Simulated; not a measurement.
# NaB3: a trial structure relaxed, part 2 of 3

Aim: relax NaB3 from this start, A15 type (Pm-3n, No. 223), and see where it ends.

DFT PBE, scalar-relativistic, plane waves, PAW.

## Step 5: Relaxation repeated

Contents of input.yaml:

```yaml
crystal:
  lattice:
    - [4.3062717962, 0.0, 0.0]
    - [0.0, 4.3062717962, 0.0]
    - [0.0, 0.0, 4.3062717962]
  atoms:
    - { symbol: Na, position: [0.0, 0.0, 0.0] }
    - { symbol: Na, position: [0.5, 0.5, 0.5] }
    - { symbol: B, position: [0.0, 0.5, 0.25] }
    - { symbol: B, position: [0.0, 0.5, 0.75] }
    - { symbol: B, position: [0.25, 0.0, 0.5] }
    - { symbol: B, position: [0.75, 0.0, 0.5] }
    - { symbol: B, position: [0.5, 0.75, 0.0] }
    - { symbol: B, position: [0.5, 0.25, 0.0] }
basis:
  ecutwfc: 420
kpoints:
  mp_grid: { grid: [10, 10, 10] }
hamiltonian:
  xc: pbe
scf:
  occupations: { method: gaussian, width: 0.1 }
output:
  forces: true
  stress: true
  eigenvalues: true
relax:
  adjacent_minimum: "off"
  f_tol: 0.01
  max_steps: 80
  cell: { stress_tol: 0.05 }
```

The run is started by

```sh
> dft run input.yaml --threads 1 --pin off --max-ram 2560MiB --backend cpu --events-out ev --progress --plain --runs-dir out
```

Standard output:

```text
Warning: RAYON_NUM_THREADS=1 ignored (pool sized by the plan → 1); use --threads N
Engine: dft, x86_64-unknown-linux-gnu
Pseudopotentials: kind: paw
Pseudopotential: Na, paw, valence charge 9, recommended cutoff 420 eV (normal), Na.paw
Pseudopotential: B, paw, valence charge 3, recommended cutoff 420 eV (normal), B.paw
Functional definition: PBE
  parameter kappa = 0.804
  parameter beta = 0.06672455060314922
  exchange = pbe_x(kappa = kappa, mu = beta*pi^2/3)
  correlation = pbe_c(beta = beta)
Crystal: 8 atoms, lattice volume = 79.855 Å³
Basis set: ecut = 420 eV, 1551 PW (Γ), exchange–correlation on 60×60×60 points (8 copies of the dense FFT grid, shifted against one another)
Bands: 26, of which v1, the nominal top of the filled ones, is band 18 counted from 1 (17 counted from 0)
Symmetry: 48 space group operations
Space group: Pm-3n (ITA 223), of the structure as read, at distance tolerance 4.3e-5 Å
k-points: 56 of 1000
Non-local potential: Na, projectors of the file, l = 0: 3, l = 1: 2, l = 2: 1
Non-local potential: B, projectors of the file, l = 0: 2, l = 1: 2, l = 2: 1
PAW form: soft (Blöchl's): semilocal exchange-correlation on the pseudo side does not see the compensation charge
PAW one-centre angular grid: Na, 110 points (default); XC on 64 Gauss nodes
PAW one-centre angular grid: B, 110 points (default); XC on 64 Gauss nodes
Initial density: superposition of atomic densities (neutral atoms: chi_scale 0, normalization atom), corrected by the library's trained network
Initial wavefunctions: pseudopotential atomic-orbital guess
Functional: x = pbe(κ = 0.804, μ = 0.2195149727645171), c = pbe(β = 0.06672455060314922)
SCF iter   1: F=—  HF=-3891.863722 eV  |F-HF|=—  |Δ(HF+E_count)|=         —  Δρ=4.08e-3  dr2=1.04e-2  ethr=1.77e-3  ⟨swp⟩=5.1  Hψ=5903  notcnv=0
preconditioner: auto → Kerker (q_TF=auto, 2.389 Å⁻¹)  [metal: Δε(μ)=0.075 eV  Ē_g=14.295 eV  σ=0.100 eV  W_gap=0.40  n_scr=18 (ndim 8)  ℏωp=23.5 eV  f_vac=0.000  D(μ)=1.26/eV (n_scr^D=6)]
SCF iter   2: F=—  HF=-3891.859472 eV  |F-HF|=—  |Δ(HF+E_count)|=   4.25e-3  Δρ=1.72e-3  dr2=2.88e-3  ethr=2.89e-5  ⟨swp⟩=2.1  Hψ=2393  notcnv=0  defer=1
SCF iter   3: F=—  HF=-3891.859034 eV  |F-HF|=—  |Δ(HF+E_count)|=   4.38e-4  Δρ=8.46e-4  dr2=8.55e-4  ethr=8.00e-6  ⟨swp⟩=1.0  Hψ=1314  notcnv=0  defer=1
SCF iter   4: F=—  HF=-3891.858678 eV  |F-HF|=—  |Δ(HF+E_count)|=   3.56e-4  Δρ=1.64e-4  dr2=1.30e-5  ethr=2.38e-6  ⟨swp⟩=2.1  Hψ=1925  notcnv=0  defer=1
SCF iter   5: F=—  HF=-3891.858368 eV  |F-HF|=—  |Δ(HF+E_count)|=   3.10e-4  Δρ=2.07e-5  dr2=1.53e-7  ethr=3.60e-8  ⟨swp⟩=2.0  Hψ=2318  notcnv=0  defer=1
SCF iter   6: F=-3891.858368 eV  HF=-3891.858368 eV  |F-HF|=8.66e-10  |Δ(HF+E_count)|=   1.79e-7  Δρ=2.52e-6  dr2=3.04e-9  ethr=2.78e-10  ⟨swp⟩=7.0  Hψ=5661  notcnv=0
SCF 1 converged in 6 iterations: F = -3891.858368 eV  dr2 = 3.04e-9
relax step   1: F+E_penalty+E_count = -3891.85836834 eV  Δ(F+E_penalty+E_count) = +0.000e0 eV  max|allowed force component| = 1.128e-16 eV/Å  Δτ_max = 0.0000 Å  P = -0.220 GPa  Ω = 79.855 Å³  (6 SCF iters, dr2 threshold 1.00e-7 eV, accepted)
Crystal: 8 atoms, lattice volume = 79.745 Å³
Initial density: handed on by an earlier stage of this run
Initial wavefunctions: those handed on with the density
iter 1 solved again at ethr=1.21e-8 eV; its pass at ethr=3.10e-3 eV (dr2=4.35e-6 eV) is discarded
SCF iter   1: F=—  HF=-3891.858884 eV  |F-HF|=—  |Δ(HF+E_count)|=         —  Δρ=7.25e-5  dr2=4.40e-6  ethr=1.21e-8  ⟨swp⟩=2.1  Hψ=7198  notcnv=0
preconditioner: auto → Kerker (q_TF=auto, 2.390 Å⁻¹)  [metal: Δε(μ)=0.080 eV  Ē_g=14.207 eV  σ=0.100 eV  W_gap=0.42  n_scr=18 (ndim 8)  ℏωp=23.5 eV  f_vac=0.000  D(μ)=1.24/eV (n_scr^D=6)]
SCF iter   2: F=—  HF=-3891.858565 eV  |F-HF|=—  |Δ(HF+E_count)|=   3.19e-4  Δρ=4.31e-5  dr2=1.87e-6  ethr=1.21e-8  ⟨swp⟩=2.1  Hψ=2387  notcnv=0
SCF iter   3: F=-3891.858564 eV  HF=-3891.858564 eV  |F-HF|=5.66e-8  |Δ(HF+E_count)|=   7.48e-7  Δρ=1.22e-5  dr2=9.75e-8  ethr=3.36e-10  ⟨swp⟩=2.4  Hψ=4716  notcnv=0
SCF 2 converged in 3 iterations: F = -3891.858564 eV  dr2 = 9.75e-8
relax step   2: F+E_penalty+E_count = -3891.85856376 eV  Δ(F+E_penalty+E_count) = -1.954e-4 eV  max|allowed force component| = 3.279e-16 eV/Å  Δτ_max = 0.0000 Å  P = -0.093 GPa  Ω = 79.745 Å³  energy of the carried Pulay correction = +8.750e-5 eV  (3 SCF iters, dr2 threshold 1.21e-7 eV, accepted)
Crystal: 8 atoms, lattice volume = 79.664 Å³
iter 1 solved again at ethr=9.14e-9 eV; its pass at ethr=3.10e-3 eV (dr2=3.29e-6 eV) is discarded
SCF iter   1: F=—  HF=-3891.858971 eV  |F-HF|=—  |Δ(HF+E_count)|=         —  Δρ=6.19e-5  dr2=3.30e-6  ethr=9.14e-9  ⟨swp⟩=2.4  Hψ=7185  notcnv=0
preconditioner: auto → Kerker (q_TF=auto, 2.390 Å⁻¹)  [metal: Δε(μ)=0.079 eV  Ē_g=14.211 eV  σ=0.100 eV  W_gap=0.42  n_scr=18 (ndim 8)  ℏωp=23.5 eV  f_vac=0.000  D(μ)=1.24/eV (n_scr^D=6)]
SCF iter   2: F=—  HF=-3891.858652 eV  |F-HF|=—  |Δ(HF+E_count)|=   3.19e-4  Δρ=3.60e-5  dr2=1.46e-6  ethr=9.14e-9  ⟨swp⟩=2.0  Hψ=2456  notcnv=0
SCF iter   3: F=—  HF=-3891.858651 eV  |F-HF|=—  |Δ(HF+E_count)|=   5.67e-7  Δρ=1.22e-5  dr2=1.05e-7  ethr=4.04e-9  ⟨swp⟩=2.5  Hψ=2002  notcnv=0
SCF iter   4: F=-3891.858651 eV  HF=-3891.858651 eV  |F-HF|=2.56e-9  |Δ(HF+E_count)|=   4.29e-8  Δρ=4.03e-6  dr2=1.18e-8  ethr=6.05e-11  ⟨swp⟩=4.0  Hψ=4251  notcnv=0
SCF 3 converged in 4 iterations: F = -3891.858651 eV  dr2 = 1.18e-8
relax step   3: F+E_penalty+E_count = -3891.85865145 eV  Δ(F+E_penalty+E_count) = -8.769e-5 eV  max|allowed force component| = 1.301e-16 eV/Å  Δτ_max = 0.0000 Å  P = +0.001 GPa  Ω = 79.664 Å³  energy of the carried Pulay correction = +1.520e-4 eV  (4 SCF iters, dr2 threshold 2.18e-8 eV, accepted)
Initial wavefunctions: pseudopotential atomic-orbital guess (no wavefunctions were taken with the density)
iter 1 solved again at ethr=1.23e-7 eV; its pass at ethr=3.10e-3 eV (dr2=4.43e-5 eV) is discarded
SCF iter   1: F=—  HF=-3891.858804 eV  |F-HF|=—  |Δ(HF+E_count)|=         —  Δρ=1.00e-5  dr2=2.13e-8  ethr=1.23e-7  ⟨swp⟩=3.0  Hψ=8929  notcnv=0
preconditioner: auto → Kerker (q_TF=auto, 2.390 Å⁻¹)  [metal: Δε(μ)=0.079 eV  Ē_g=14.212 eV  σ=0.100 eV  W_gap=0.42  n_scr=18 (ndim 8)  ℏωp=23.5 eV  f_vac=0.000  D(μ)=1.24/eV (n_scr^D=6)]
SCF iter   2: F=—  HF=-3891.858484 eV  |F-HF|=—  |Δ(HF+E_count)|=   3.20e-4  Δρ=3.97e-6  dr2=1.04e-8  ethr=5.91e-11  ⟨swp⟩=3.6  Hψ=3292  notcnv=0
SCF iter   3: F=—  HF=-3891.858484 eV  |F-HF|=—  |Δ(HF+E_count)|=   1.42e-9  Δρ=2.61e-6  dr2=5.22e-9  ethr=2.89e-11  ⟨swp⟩=1.1  Hψ=1504  notcnv=0
SCF iter   4: F=—  HF=-3891.858484 eV  |F-HF|=—  |Δ(HF+E_count)|=  4.18e-10  Δρ=7.72e-7  dr2=1.83e-10  ethr=1.45e-11  ⟨swp⟩=2.0  Hψ=2319  notcnv=0
SCF iter   5: F=-3891.858484 eV  HF=-3891.858484 eV  |F-HF|=9.87e-11  |Δ(HF+E_count)|=  2.35e-10  Δρ=4.11e-7  dr2=3.59e-11  ethr=1.00e-12  ⟨swp⟩=4.0  Hψ=4171  notcnv=0
SCF 4 converged in 5 iterations: F = -3891.858484 eV  dr2 = 3.59e-11
relax step   4: F+E_penalty+E_count = -3891.85848411 eV  Δ(F+E_penalty+E_count) = +1.673e-4 eV  max|allowed force component| = 1.735e-16 eV/Å  Δτ_max = 0.0000 Å  P = -0.001 GPa  Ω = 79.664 Å³  stress off target by 6.16e-4 GPa  SCF on the basis re-selected at this cell (its energy is not comparable with the rows above)  (5 SCF iters)
basis re-selected at this cell: Δ(F+E_penalty+E_count) = +1.673e-4 eV, ΔP = -0.002 GPa vs the last step (what re-selecting the basis moved, of the pressure what is left beyond the Pulay correction that the steps carried, after the strain that the cell walked since its last selection, with what the two solves' SCF thresholds leave and, on support functions, any second-order correction that the steps lacked; it is no measure of the basis error at this ecutwfc). This SCF's stress stands 6.16e-4 GPa from its target on what of the cell is left free (relax.cell.stress_tol is 5.00e-2 GPa) and its largest allowed force component is 1.73e-16 eV/Å (relax.f_tol is 1.00e-2 eV/Å): within both
SCF converged after 5 iterations
Free energy (F): -3891.858484 eV
Harris-Foulkes:  -3891.858484 eV  (|F-HF|=9.87e-11)
Internal energy: -3891.852281 eV  (E = F + TS)
E sigma→0 (E₀):  -3891.855383 eV
Entropy (-TS):   -0.006203 eV (-0.775 meV/atom)
Fermi energy:    7.615916 eV
--- Per-component energies (eV) ---
  E_band       = -294.902088
  E_kinetic    = 482.486213
  E_local      = -2530.188070  (includes V_loc(G=0)·N_el)
  E_nonlocal   = 315.119796
  E_hartree    = 920.166930
  E_xc         = -257.140115
  E_vxc        = -311.572070  (∫ρ·V_xc dr)
  E_paw        = -995.237114  (= ΣΔE_a)
  E_vpaw       = -91.081649  (= ΣTr[D̂ρ^β])
  E_aug_tail   = -0.000010  (compensation charges beyond the density's cutoff)
  E_ewald      = -1827.059911
  E_smearing   = -0.006203  (= −TS)
  E_closure    = 0.000000  (closes the sum)
  Σ components = -3891.858484   (vs F -3891.858484, Δ=0.00e0)
--- Forces (eV/Å), atoms counted from 1 ---
  atom   1  Na    -0.00000000    -0.00000000    -0.00000000
  atom   2  Na     0.00000000     0.00000000     0.00000000
  atom   3  B     -0.00000000    -0.00000000     0.00000000
  atom   4  B      0.00000000    -0.00000000    -0.00000000
  atom   5  B     -0.00000000    -0.00000000     0.00000000
  atom   6  B      0.00000000     0.00000000     0.00000000
  atom   7  B     -0.00000000    -0.00000000     0.00000000
  atom   8  B      0.00000000     0.00000000     0.00000000
  max |Σ_I F_I| component: 5.55e-17 eV/Å
--- Stress (GPa, compression-positive) ---
       -0.000616      -0.000000       0.000000
       -0.000000      -0.000616       0.000000
        0.000000      -0.000000      -0.000616
  P = ⅓ Tr σ = -0.0006 GPa (-0.006 kbar)
--- Band table (eV; the first three rows and the last of 56) ---
  k-point 0: bands = ["-43.1623", "-43.1577", "-15.1943", "-15.1943", "-15.1943", "-15.1415", "-15.1415", "-15.1415", "-4.1541", "1.0023", "1.0023", "3.0111", "3.0111", "3.0111", "5.5552", "5.9239", "5.9239", "8.5508", "8.5508", "8.5508", "8.6304", "8.6304", "8.6304", "10.9779", "10.9779", "10.9779"]
  k-point 1: bands = ["-43.1622", "-43.1578", "-15.1948", "-15.1929", "-15.1929", "-15.1446", "-15.1427", "-15.1427", "-4.0820", "0.6310", "1.0629", "3.0692", "3.0692", "3.2571", "5.5486", "5.7945", "5.9000", "7.7324", "7.7324", "8.6955", "9.0161", "9.2667", "9.2667", "10.8910", "11.2557", "11.2557"]
  k-point 2: bands = ["-43.1618", "-43.1581", "-15.1956", "-15.1889", "-15.1889", "-15.1532", "-15.1462", "-15.1462", "-3.8674", "-0.1250", "1.2440", "3.2426", "3.2426", "3.6398", "4.8642", "5.8194", "6.4428", "6.8469", "6.8469", "8.8895", "9.7044", "9.7044", "10.0105", "10.6507", "11.9584", "11.9584"]
  k-point 55: bands = ["-43.1596", "-43.1596", "-15.1830", "-15.1830", "-15.1830", "-15.1830", "-15.1830", "-15.1830", "0.3610", "0.3610", "0.3610", "0.3610", "0.3610", "0.3610", "3.6620", "3.6620", "11.3858", "11.3858", "11.3858", "11.3858", "11.3858", "11.3858", "11.7475", "11.7475", "11.7475", "11.7475"]
--- Relaxed structure (3 steps of the walk, 3 accepted, 1 SCFs on fresh bases) ---
  F+E_penalty+E_count = -3891.85848411 eV   max|allowed force component| = 1.735e-16 eV/Å   (the final SCF, on the basis selected at the relaxed cell)
  cell:  # Å, volume = 79.6635 Å³
    - [4.302820103611635, 1.0592614694129797e-33, 0.0]
    - [9.62964972193618e-34, 4.302820103611635, 0.0]
    - [0.0, 0.0, 4.302820103611635]
  atoms:
    - { symbol: Na, position: [-1.1413895696448003e-35, -3.371757963389486e-35, -2.3526601333494865e-35] }
    - { symbol: Na, position: [0.5, 0.5, 0.5] }
    - { symbol: B, position: [-8.595362269365945e-35, 0.5, 0.25] }
    - { symbol: B, position: [-6.918218411928688e-35, 0.5, 0.75] }
    - { symbol: B, position: [0.25, -8.704260151775932e-34, 0.5] }
    - { symbol: B, position: [0.75, 1.0825148321493464e-33, 0.5] }
    - { symbol: B, position: [0.5, 0.75, -3.028176409261717e-36] }
    - { symbol: B, position: [0.5, 0.25, 2.1686401823251204e-34] }
```

It took 36 s on 1 thread of Intel Xeon Platinum 8259CL at 2.50GHz (Skylake/Cascade Lake), shared host; peak memory 0.45 GiB.

Relaxation path:

```csv
step,E - E(step 1) (eV/cell),largest force component (eV/Å),pressure (GPa),volume (Å³)
1,0.0000,0.0000,-0.22,79.86
2,-0.0002,0.0000,-0.09,79.74
3,-0.0003,0.0000,0.00,79.66
4,-0.0001,0.0000,0.00,79.66
```

Step 1 is the start. Step 4 repeats the geometry before it on a plane-wave basis chosen anew for that cell, so its energy need not be comparable with the rows above.

|  | before | after | change |
| --- | --- | --- | --- |
| a (Å) | 4.306 | 4.303 | -0.1 % |
| b (Å) | 4.306 | 4.303 | -0.1 % |
| c (Å) | 4.306 | 4.303 | -0.1 % |
| volume (Å³/atom) | 9.98 | 9.96 | -0.2 % |
| shortest distance (Å) | 2.153 | 2.151 | -0.1 % |
| space group (0.01 Å) | Pm-3n | Pm-3n | same |

Forces and stress were held to the start's 48 operations: a distortion of lower symmetry was not tested.

## Step 6: Stability test: the unmoved cell on a coarse mesh

Contents of input.yaml:

```yaml
crystal:
  lattice:
    - [4.3028201036, 0.0, 0.0]
    - [0.0, 4.3028201036, 0.0]
    - [0.0, 0.0, 4.3028201036]
  atoms:
    - { symbol: Na, position: [0.0, 0.0, 0.0] }
    - { symbol: Na, position: [0.5, 0.5, 0.5] }
    - { symbol: B, position: [1.0, 0.5, 0.25] }
    - { symbol: B, position: [1.0, 0.5, 0.75] }
    - { symbol: B, position: [0.25, 0.0, 0.5] }
    - { symbol: B, position: [0.75, 0.0, 0.5] }
    - { symbol: B, position: [0.5, 0.75, 0.0] }
    - { symbol: B, position: [0.5, 0.25, 0.0] }
basis:
  ecutwfc: 420
kpoints:
  mp_grid: { grid: [6, 6, 6] }
hamiltonian:
  xc: pbe
scf:
  occupations: { method: gaussian, width: 0.1 }
output:
  forces: true
  stress: true
  eigenvalues: true
```

The run is started by

```sh
> dft run input.yaml --threads 1 --pin off --max-ram 2560MiB --backend cpu --events-out ev --progress --plain --runs-dir out
```

Standard output, shortened:

```text
Warning: RAYON_NUM_THREADS=1 ignored (pool sized by the plan → 1); use --threads N
[...]
[... 4 set-up lines as earlier in the session ...]
[...]
Crystal: 8 atoms, lattice volume = 79.664 Å³
[...]
  atom   5  B      0.00000000     0.00000000     0.00000000
  atom   6  B      0.00000000    -0.00000000     0.00000000
  atom   7  B     -0.00000000     0.00000000     0.00000000
  atom   8  B      0.00000000     0.00000000     0.00000000
[...]
--- Stress (GPa, compression-positive) ---
        0.442305       0.000000       0.000000
        0.000000       0.442305       0.000000
        0.000000       0.000000       0.442305
  P = ⅓ Tr σ = 0.4423 GPa (4.423 kbar)
--- Band table (eV; the first three rows and the last of 20) ---
[... band rows left out ...]
[...]
```

It took 3.8 s on 1 thread of Intel Xeon Platinum 8259CL at 2.50GHz (Skylake/Cascade Lake), shared host; peak memory 0.39 GiB.

(Continued in part 3 of 3.)
